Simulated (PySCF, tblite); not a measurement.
# FGe2H9Si2: geometry, infrared bands and NMR shifts

Aim: predict the infrared bands and NMR shifts of FGe2H9Si2 (`F[Si]([SiH3])([GeH3])[GeH3]`).

The runs use tblite 0.8.0 and PySCF 2.14.0, with density-fitted response routines of our own; the level of theory stands in each step. All values are computed, except where a source is named. Atoms are numbered from 0 throughout.

## 1. The starting structure

14 atoms, charge 0, multiplicity 1; geometry from: force field or distance geometry start.

Bonds of the start (Å): F0–Si1 1.69, Si1–Si2 2.23, Si1–Ge3 2.29, Si1–Ge4 2.30, Si2–H5 1.46, Si2–H6 1.48, Si2–H7 1.45, Ge3–H8 1.55, Ge3–H9 1.57, Ge3–H10 1.55, Ge4–H11 1.56, Ge4–H12 1.56, Ge4–H13 1.53.

## 2. Geometry optimisation with GFN2-xTB

Job settings and geometry (Å):

```
{"job": {"kind": "relax", "xc": "GFN2-xTB", "basis": "xTB"}, "charge": 0, "multiplicity": 1}
F     -0.150300     0.113400    -1.929300
Si    -0.033000     0.061800    -0.248900
Si    -1.440100    -1.522200     0.449200
Ge    -0.635100     2.114900     0.572200
Ge     2.114600    -0.570000     0.295200
H     -2.474200    -1.016700     1.353600
H     -2.154200    -2.049700    -0.740600
H     -0.758700    -2.614100     1.119900
H     -2.119200     2.350000     0.189000
H     -0.539400     2.196900     2.134800
H      0.221600     3.210400    -0.110900
H      2.205000    -2.109700     0.530700
H      3.075200    -0.277300    -0.895200
H      2.687000     0.111700     1.538300
```

On the command line:

```sh
$ OMP_NUM_THREADS=1 python probes_run.py task.json out
```

This one command runs all jobs of the session in turn.

**Question.** This job is followed by: GFN2-xTB harmonic vibrations, gas phase; GIAO PBE0/pcSseg-1 NMR shielding, non-relativistic, gas phase. Predict these results of the whole session: strongest single infrared mode (GFN2-xTB); zero-point energy (GFN2-xTB); 1H shifts against TMS (PBE0/pcSseg-1, means over atoms taken as alike); 19F shifts against CFCl3 (PBE0/pcSseg-1); 29Si shifts against TMS (PBE0/pcSseg-1); 73Ge shifts against GeMe4 (PBE0/pcSseg-1, means over atoms taken as alike).

The runs gave:

```
                                                                  quantity                 value
                                 strongest single infrared mode (GFN2-xTB)  757 cm⁻¹, 962 km/mol
                                              zero-point energy (GFN2-xTB)         44.1 kcal/mol
    1H shifts against TMS (PBE0/pcSseg-1, means over atoms taken as alike)        3.81, 3.41 ppm
                                  19F shifts against CFCl3 (PBE0/pcSseg-1)            -266.6 ppm
                                   29Si shifts against TMS (PBE0/pcSseg-1)      58.0, -105.0 ppm
73Ge shifts against GeMe4 (PBE0/pcSseg-1, means over atoms taken as alike)              -354 ppm
```

**Reading.** The optimisation took 47 steps and gained 0.439 eV; among the close pairs (by a distance rule), Si1–Si2 changed most, from 2.231 to 2.335 Å. The lowest mode is imaginary (24i cm⁻¹), so the xTB geometry is not a minimum. The strongest single mode, at 757 cm⁻¹, has its largest shares on H6, H7 and H5 (the list is cut at 3 atoms). Unscaled tight-binding wavenumbers are off by several per cent, some by more. Its intensities can rank the bands wrongly. At PBE0/pcSseg-1: Shielding is most anisotropic at Si1 (span 243 ppm, paramagnetic term -586 ppm). Spin-orbit coupling is left out, which matters for shieldings and couplings at and beside the heavy atoms.

Wall times with 14 atoms in the input: PBE0/pcSseg-1 NMR shielding in PySCF, 60 s, on one thread of Arm Neoverse N1. Time covers all that its run computed. The hosts were shared, so the times are rough.
